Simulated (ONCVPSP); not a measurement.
**Molybdenum: generating and testing an ONCV potential**

Do these settings give a usable potential? It is generated, then checked for transferability, scattering, ghosts and hardness.

Method: ONCVPSP 4.0.1.1 (patched build), LDA (Perdew-Wang 92), scalar-relativistic.

## Step 1: Starting point

Typed settings, in words:

```
element                 : molybdenum (Mo, Z = 42)
type                    : optimised norm-conserving Vanderbilt (ONCV)
frozen core             : [Ar] 3d10
valence charge          : 14
reference configuration : 4s2 4p6 4d3 (charge +3)
partial waves           : 4s: rc 1.05 bohr, ncon 5, nbas 8, qcut 6.8 1/bohr, 2 projectors, debl 2.5 Ha; 4p: rc 1.25 bohr, ncon 4, nbas 8, qcut 5.7 1/bohr, 1 projector; 4d: rc 2.10 bohr, ncon 4, nbas 8, qcut 9 1/bohr, 3 projectors, debl 2.6 Ha
local potential         : polynomial inside 0.85 bohr (lpopt 5, dvloc0 6 Ha)
core correction         : Teter function, fcfact 2, rcfact 1.35
```

## Step 2: Generation

Input file Mo.dat:

```
# ATOM AND REFERENCE CONFIGURATION
# atsym  z   nc   nv     iexc    psfile
  Mo 42.00    6    3  -001012      upf
#
#   n    l    f
    1    0    2.00
    2    0    2.00
    2    1    6.00
    3    0    2.00
    3    1    6.00
    3    2   10.00
    4    0    2.00
    4    1    6.00
    4    2    3.00
#
# PSEUDOPOTENTIAL AND OPTIMIZATION
# lmax
    2
#
#   l,   rc,      ep,       ncon, nbas, qcut
    0    1.05    0.00    5    8    6.80
    1    1.25    0.00    4    8    5.70
    2    2.10    0.00    4    8    9.00
#
# LOCAL POTENTIAL
# lloc, lpopt,  rc(5),   dvloc0
    4    5    0.85    6.00
#
# VANDERBILT-KLEINMAN-BYLANDER PROJECTORs
# l, nproj, debl
    0    2    2.50
    1    1    1.00
    2    3    2.60
#
# MODEL CORE CHARGE
# icmod, fcfact, rcfact
    3    2.00    1.35
#
# LOG DERIVATIVE ANALYSIS
# epsh1, epsh2, depsh
   -5.00    5.00    0.04
#
# OUTPUT GRID
# rlmax, drl
    6.00    0.01
#
# TEST CONFIGURATIONS
# ncnf
    4
# nvcnf
#   n    l    f
    4
    4    0    2.00
    4    1    6.00
    4    2    5.00
    5    0    1.00
#
    3
    4    0    2.00
    4    1    6.00
    4    2    5.00
#
    3
    4    0    2.00
    4    1    6.00
    4    2    4.00
#
    4
    4    0    2.00
    4    1    6.00
    4    2    4.00
    5    0    2.00
#
```

The run is started by

```
$ oncvpsp.x < Mo.dat > Mo.out
```

The output, Mo.out (without the consistency checks and plot data):

```text
ONCVPSP  (Optimized Norm-Conservinng Vanderbilt PSeudopotential)
scalar-relativistic version 4.0.1.1, modified

#   n    l    f        energy (Ha)
    1    0    2.00    -7.2866601E+02
    2    0    2.00    -1.0398162E+02
    2    1    6.00    -9.3155241E+01
    3    0    2.00    -1.8677858E+01
    3    1    6.00    -1.5130425E+01
    3    2   10.00    -9.3402755E+00
    4    0    2.00    -3.5419654E+00
    4    1    6.00    -2.5776358E+00
    4    2    3.00    -1.2168654E+00

Reference configufation results
  iterations    22
  all-electron total energy (Ha)   -4.04258764D+03

Begin loop to  construct optimized pseudo wave functions
and semi-local pseudopoentials for all angular momenta

WARNING wellstate: negative energy specified for n= 5 l=  0
WARNING scattering state with energy  0.25000000
WARNING will be used for the first projector

   Wellstate for l =  0  n =  7
     eigenvalue =   0.2500
     asymptotic potential =   0.7500
     half-point radius =  5.5301

Calculating optimized projector #   1

 for l=   0

    Fraction of norm inside rc  0.480142
    Optimizing pswf for qcut=   6.80 a_B^-1,  ecut=  23.15 Ha
    Residual kinetic energy error=  4.80D-03 Ha

    Energy error per electron        Cutoff
         Ha          eV             Ha
         0.01000     0.27211       20.71
         0.00100     0.02721       78.38
         0.00010     0.00272      147.01
         0.00001     0.00027      167.14

Calculating optimized projector #   2

 for l=   0

    Fraction of norm inside rc  0.018399
    Optimizing pswf for qcut=   6.80 a_B^-1,  ecut=  23.15 Ha
    Residual kinetic energy error=  2.67D-03 Ha

    Energy error per electron        Cutoff
         Ha          eV             Ha
         0.01000     0.27211       15.25
         0.00100     0.02721       72.00
         0.00010     0.00272      176.11
         0.00001     0.00027      206.73

Calculating optimized projector #   1

 for l=   1

    Fraction of norm inside rc  0.578898
    Optimizing pswf for qcut=   5.69 a_B^-1,  ecut=  16.17 Ha
    Residual kinetic energy error=  8.63D-03 Ha

    Energy error per electron        Cutoff
         Ha          eV             Ha
         0.01000     0.27211       14.21
         0.00100     0.02721      103.10
         0.00010     0.00272      131.16
         0.00001     0.00027      172.35

   Wellstate for l =  2  n =  7
     eigenvalue =   1.3831
     asymptotic potential =   1.8831
     half-point radius =  4.5599

   Wellstate for l =  2  n =  8
     eigenvalue =   3.9831
     asymptotic potential =   4.4831
     half-point radius =  3.8550

Calculating optimized projector #   1

 for l=   2

    Fraction of norm inside rc  0.799292
    Optimizing pswf for qcut=   9.01 a_B^-1,  ecut=  40.56 Ha
    Residual kinetic energy error=  3.49D-09 Ha

    Energy error per electron        Cutoff
         Ha          eV             Ha
         0.01000     0.27211       15.69
         0.00100     0.02721       20.96
         0.00010     0.00272       25.43
         0.00001     0.00027       29.28

Calculating optimized projector #   2

 for l=   2

    Fraction of norm inside rc  0.079916
    Optimizing pswf for qcut=   9.01 a_B^-1,  ecut=  40.56 Ha
    Residual kinetic energy error=  1.67D-09 Ha

    Energy error per electron        Cutoff
         Ha          eV             Ha
         0.01000     0.27211       14.84
         0.00100     0.02721       20.55
         0.00010     0.00272       25.54
         0.00001     0.00027       29.79

Calculating optimized projector #   3

 for l=   2

    Fraction of norm inside rc  0.071084
    Optimizing pswf for qcut=   9.01 a_B^-1,  ecut=  40.56 Ha
    Residual kinetic energy error=  5.17D-08 Ha

    Energy error per electron        Cutoff
         Ha          eV             Ha
         0.01000     0.27211       18.08
         0.00100     0.02721       23.62
         0.00010     0.00272       28.76
         0.00001     0.00027       33.29

Construct Vanderbilt / Kleinmman-Bylander projectors

B matrix Hermiticity error, ll=   0
   1   2    3.0539E-04

  Orthonormal projector coefficients  3.6587E+01  7.1544E+00

B matrix Hermiticity error, ll=   2
   1   2    1.3955E-04
   1   3   -1.8549E-04
   2   3    9.3422E-05

  Orthonormal projector coefficients  7.3143E+00  2.4283E+00  2.7971E-01

Model core correction analysis
  based on d2Exc/dn_idn_j

d2excae - all-electron derivatives

   -3.209169D-02   -2.937851D-02   -2.012069D-02
   -2.937864D-02   -2.823240D-02   -2.180264D-02
   -2.012075D-02   -2.180244D-02   -2.413709D-02

d2excps - pseudofunction derivatives with no core correction

   -4.079443D-02   -3.591584D-02   -2.353428D-02
   -3.591636D-02   -3.317689D-02   -2.430982D-02
   -2.353472D-02   -2.430976D-02   -2.554385D-02

rms 2nd derivative error    4.983570E-03

rmatch, rhocmatch    0.7575   11.2486

Teter function model core charge with specified parameters

d2excps - pseudofunction derivatives with core correction

   -3.676904D-02   -3.267288D-02   -2.218372D-02
   -3.267316D-02   -3.049573D-02   -2.323026D-02
   -2.218392D-02   -2.323009D-02   -2.505987D-02

rms 2nd derivative error    2.627792E-03

Pseudoatom total energy  -66.320518

Diagnostic tests using Vanderbilt-Kleinman-Bylander pseudopotentials
  1 or more projectors used as specified by nproj input data

   l    rcore       rmatch      e in        delta e   norm test  slope test

   0   1.0526306   1.0845908  -3.5419654  -0.0000471   1.0001358   1.0002112
   0   1.0526306   1.0845908   0.2500000   0.0000016   1.0007053   1.0007053

   1   1.2520378   1.2900524  -2.5776358  -0.0000234   0.9999976   1.0000346

   2   2.1068895   2.1708593  -1.2168654   0.0000143   1.0000777   1.0001135
   2   2.1068895   2.1708593   1.3831346   0.0000610   1.0001652   1.0001652
   2   2.1068895   2.1708593   3.9831346   0.0002410   1.0002990   1.0002990

 Testing for bound ghosts
   n   l    E NL Schr. Eq   E Basis Diag.   E Cutoff

   1   0       -3.542013       -3.540518    235.64

   2   1       -2.577659       -2.576923    141.48

   3   2       -1.216851       -1.216804     99.98

 Testing for highly-localized positive-energy ghosts
       l    <radius>/rc     E Basis Diag.   E Cutoff

       0        0.520143        2.976625    235.64  WARNING - GHOST(+)

Test configuration 0

   n   l     f        eae           eps        diff
   1   0  2.0000 -728.66601074
   2   0  2.0000 -103.98161505
   2   1  6.0000  -93.15524050
   3   0  2.0000  -18.67785828
   3   1  6.0000  -15.13042483
   3   2 10.0000   -9.34027545
   4   0  2.0000   -3.54196536   -3.54201250   -4.71D-05
   4   1  6.0000   -2.57763578   -2.57765918   -2.34D-05
   4   2  3.0000   -1.21686539   -1.21685108    1.43D-05

    Total energies and differences
      AE_ref= -4.04258764D+03  AE_tst= -4.04258764D+03  dif=  0.00D+00
      PS_ref= -6.63205176D+01  PS_tst= -6.63205176D+01  dif=  1.42D-14
      PSP excitation error= -1.42D-14

Test configuration 1

   n   l     f        eae           eps        diff
   1   0  2.0000 -727.45945105
   2   0  2.0000 -102.76783304
   2   1  6.0000  -91.94205732
   3   0  2.0000  -17.47134622
   3   1  6.0000  -13.92398728
   3   2 10.0000   -8.13283902
   4   0  2.0000   -2.36756320   -2.36845065   -8.87D-04
   4   1  6.0000   -1.41815083   -1.41866641   -5.16D-04
   4   2  5.0000   -0.14452442   -0.14454493   -2.05D-05
   5   0  1.0000   -0.15883059   -0.15880751    2.31D-05

    Total energies and differences
      AE_ref= -4.04258764D+03  AE_tst= -4.04441928D+03  dif= -1.83D+00
      PS_ref= -6.63205176D+01  PS_tst= -6.81525044D+01  dif= -1.83D+00
      PSP excitation error=  3.47D-04

Test configuration 2

   n   l     f        eae           eps        diff
   1   0  2.0000 -727.71109662
   2   0  2.0000 -103.01559804
   2   1  6.0000  -92.19009425
   3   0  2.0000  -17.72022249
   3   1  6.0000  -14.17284827
   3   2 10.0000   -8.38138147
   4   0  2.0000   -2.61900844   -2.62009909   -1.09D-03
   4   1  6.0000   -1.67066801   -1.67135222   -6.84D-04
   4   2  5.0000   -0.39170803   -0.39178323   -7.52D-05

    Total energies and differences
      AE_ref= -4.04258764D+03  AE_tst= -4.04415550D+03  dif= -1.57D+00
      PS_ref= -6.63205176D+01  PS_tst= -6.78886825D+01  dif= -1.57D+00
      PSP excitation error=  3.09D-04

Test configuration 3

   n   l     f        eae           eps        diff
   1   0  2.0000 -728.14659595
   2   0  2.0000 -103.45544165
   2   1  6.0000  -92.62956631
   3   0  2.0000  -18.15775274
   3   1  6.0000  -14.61036340
   3   2 10.0000   -8.81934095
   4   0  2.0000   -3.04557726   -3.04644443   -8.67D-04
   4   1  6.0000   -2.09099591   -2.09157047   -5.75D-04
   4   2  4.0000   -0.77384538   -0.77403507   -1.90D-04

    Total energies and differences
      AE_ref= -4.04258764D+03  AE_tst= -4.04357849D+03  dif= -9.91D-01
      PS_ref= -6.63205176D+01  PS_tst= -6.73115309D+01  dif= -9.91D-01
      PSP excitation error=  1.65D-04

Test configuration 4

   n   l     f        eae           eps        diff
   1   0  2.0000 -727.56111573
   2   0  2.0000 -102.87695370
   2   1  6.0000  -92.05059676
   3   0  2.0000  -17.57834380
   3   1  6.0000  -14.03100008
   3   2 10.0000   -8.24046654
   4   0  2.0000   -2.46656488   -2.46714657   -5.82D-04
   4   1  6.0000   -1.51224588   -1.51254800   -3.02D-04
   4   2  4.0000   -0.21308219   -0.21316596   -8.38D-05
   5   0  2.0000   -0.18646393   -0.18646281    1.12D-06

    Total energies and differences
      AE_ref= -4.04258764D+03  AE_tst= -4.04441398D+03  dif= -1.83D+00
      PS_ref= -6.63205176D+01  PS_tst= -6.81471995D+01  dif= -1.83D+00
      PSP excitation error=  3.47D-04
```

Run time: 4.9 s. Hardware: 1 thread of Neoverse-V1, shared host.

The projector energies used in the s channel were -3.542, 0.250 Ha; the program set a typed value aside.

Partial waves on a coarse radial grid (AE all-electron, PS pseudo):

```tsv
r (bohr)	4s AE	4s PS	4p AE	4p PS
0.105	0.3885	0.0186	0.2972	0.0245
0.210	-0.2173	0.0605	-0.2888	0.0908
0.315	-0.6049	0.1548	-0.5476	0.1897
0.420	-0.4025	0.3082	-0.3652	0.3194
0.525	0.0533	0.4963	0.0066	0.4706
0.630	0.5021	0.6948	0.3849	0.6201
0.735	0.8338	0.8858	0.6859	0.7536
0.840	1.0287	1.0350	0.8877	0.8732
0.945	1.1066	1.1066	0.9974	0.9721
1.050	1.0987	1.0985	1.0335	1.0241
1.155	1.0353	1.0351	1.0164	1.0157
1.260	0.9405	0.9404	0.9639	0.9639
1.365	0.8320	0.8319	0.8904	0.8904
1.470	0.7213	0.7212	0.8064	0.8064
1.575	0.6156	0.6155	0.7191	0.7191
1.680	0.5189	0.5188	0.6334	0.6334
1.785	0.4329	0.4329	0.5524	0.5524
1.890	0.3582	0.3582	0.4777	0.4778
1.995	0.2943	0.2942	0.4103	0.4103
2.100	0.2403	0.2403	0.3504	0.3504
2.205	0.1952	0.1952	0.2976	0.2976
2.310	0.1579	0.1579	0.2517	0.2517
2.415	0.1272	0.1272	0.2120	0.2120
2.520	0.1021	0.1021	0.1779	0.1779
2.625	0.0817	0.0817	0.1488	0.1488
2.730	0.0652	0.0651	0.1241	0.1241
```

Densities times 4π (e/bohr³); a dash where the program caps the true core:

```tsv
r (bohr)	pseudo valence	true core	model core
0.105	0.3913	–	21.76
0.315	2.797	–	16.62
0.525	7.298	–	9.557
0.735	10.61	14.06	3.995
0.945	10.8	1.752	1.13
1.155	7.782	0.2199	0.1847
1.365	4.442	0.02861	0.01041
1.575	2.33	0.003871	0.000111
1.785	1.189	0.0005411	0.0003564
1.995	0.6055	7.769e-05	8.736e-06
2.205	0.312	1.141e-05	2.049e-05
2.415	0.1633	1.737e-06	6.258e-06
2.625	0.08688	2.246e-07	7.262e-07
```

## Step 3: Transferability, from the output's test configurations

Excitation and ionisation energies from 4s2 4p6 4d3, with the error of the potential.

| valence configuration | charge | ΔE all-electron (eV) | error AE − PS (meV) |
| --- | --- | --- | --- |
| 4s2 4p6 4d5 5s1 | 0 | -49.841 | +9.4 |
| 4s2 4p6 4d5 | +1 | -42.664 | +8.4 |
| 4s2 4p6 4d4 | +2 | -26.962 | +4.5 |
| 4s2 4p6 4d4 5s2 | 0 | -49.697 | +9.4 |

## Step 4: Scattering by logarithmic derivatives

Taken from the files of the generation run. The phase is arctan(r·R′/R) of the radial function R, unwrapped, with energies in Ha. A pole is an energy at which the radial function vanishes at the test radius. The pseudo phase is shifted by a multiple of π to meet the all-electron one at the reference energy. Levels narrower than the energy grid can be missing from the poles. The last column is the largest difference on the grid between −0.5 and +0.5 Ha.

```tsv
channel	radius (bohr)	reference (Ha)	poles AE	poles PS	window around the reference with phases within 0.05 rad (Ha)	largest difference near zero (rad)
s	1.07	-3.54	3.19	2.64, 3.66	below 2.8	0.000
p	1.27	-2.58	0.92	0.41	below 0.8	0.032
d	2.13	-1.22	-0.70, 4.11	-0.70, 4.11	the whole range	0.000
```

Phases (rad) along the scan:

```tsv
E (Ha)	p AE	p PS	s AE	s PS
-4.96	0.647	0.621	-0.347	-0.348
-4.48	0.355	0.326	-0.607	-0.608
-4.00	-0.064	-0.088	-0.815	-0.815
-3.52	-0.514	-0.524	-0.972	-0.972
-3.04	-0.856	-0.858	-1.090	-1.090
-2.56	-1.078	-1.078	-1.180	-1.181
-2.08	-1.223	-1.224	-1.251	-1.251
-1.60	-1.322	-1.326	-1.307	-1.307
-1.12	-1.394	-1.402	-1.353	-1.353
-0.64	-1.449	-1.463	-1.391	-1.391
-0.16	-1.493	-1.515	-1.424	-1.424
0.32	-1.530	-1.562	-1.452	-1.452
0.80	-1.563	-1.611	-1.477	-1.477
1.28	-1.593	-1.665	-1.499	-1.499
1.76	-1.620	-1.737	-1.519	-1.520
2.24	-1.647	-1.854	-1.538	-1.542
2.72	-1.675	-2.125	-1.555	-1.583
3.20	-1.704	-3.087	-1.571	-4.687
3.68	-1.735	-4.121	-1.587	-4.713
4.16	-1.770	-4.411	-1.602	-4.730
4.64	-1.813	-4.528	-1.617	-4.744
```

## Step 5: Convergence and ghost test

From the same output: the cutoffs (Ha) at which the residual kinetic energy of the hardest occupied pseudo-wave falls to 1 and 0.1 mHa per electron are 103 Ha and 147 Ha.

The program's own ghost test: no bound ghost flagged; GHOST(+) flagged for s at 81.0 eV.

Cutoff (Ha) at which the first wave of each channel reaches a given error (Ha per electron):

```tsv
error	s	p	d
1.0e-02	20.7	14.2	15.7
3.2e-03	27.4	38.2	18.4
1.0e-03	78.4	103.1	21.0
3.2e-04	131.8	121.1	23.3
1.0e-04	147.0	131.2	25.4
3.2e-05	157.6	140.5	27.5
1.0e-05	167.1	172.4	29.3
```

## Step 6: Summary of results

```
                                                quantity                          value
  cutoffs for 1 and 0.1 mHa per electron, occupied waves              103 Ha and 147 Ha
                                            bound ghosts                     none found
                                          GHOST(+) flags                     s at 81 eV
                            largest test error (AE − PS)  +9.4 meV, for 4s2 4p6 4d5 5s1
largest phase difference near zero energy, channels read                      0.032 rad
 rms error of d²Exc/dn², without and with the model core              4.98 and 2.63 mHa
                 projector energies reset by the program            s: -3.542, 0.250 Ha
```

By total energies transferability is good: the largest error is 9.4 meV on 49.8 eV, for 4s2 4p6 4d5 5s1. The potential is very hard: the looser tolerance needs 103 Ha. At the looser tolerance the 4p wave is the slowest; 4s needs 78 Ha. No bound ghost shows below the valence levels. Of the channels read, p scatters worst near zero energy, by up to 0.03 rad (at the energies tabulated). In the p channel the atom's pole at 0.92 Ha sits lower, at 0.41 Ha, in the pseudo curve. The program also flags highly localised states, GHOST(+) (s). All of this concerns the isolated atom, not yet a solid.
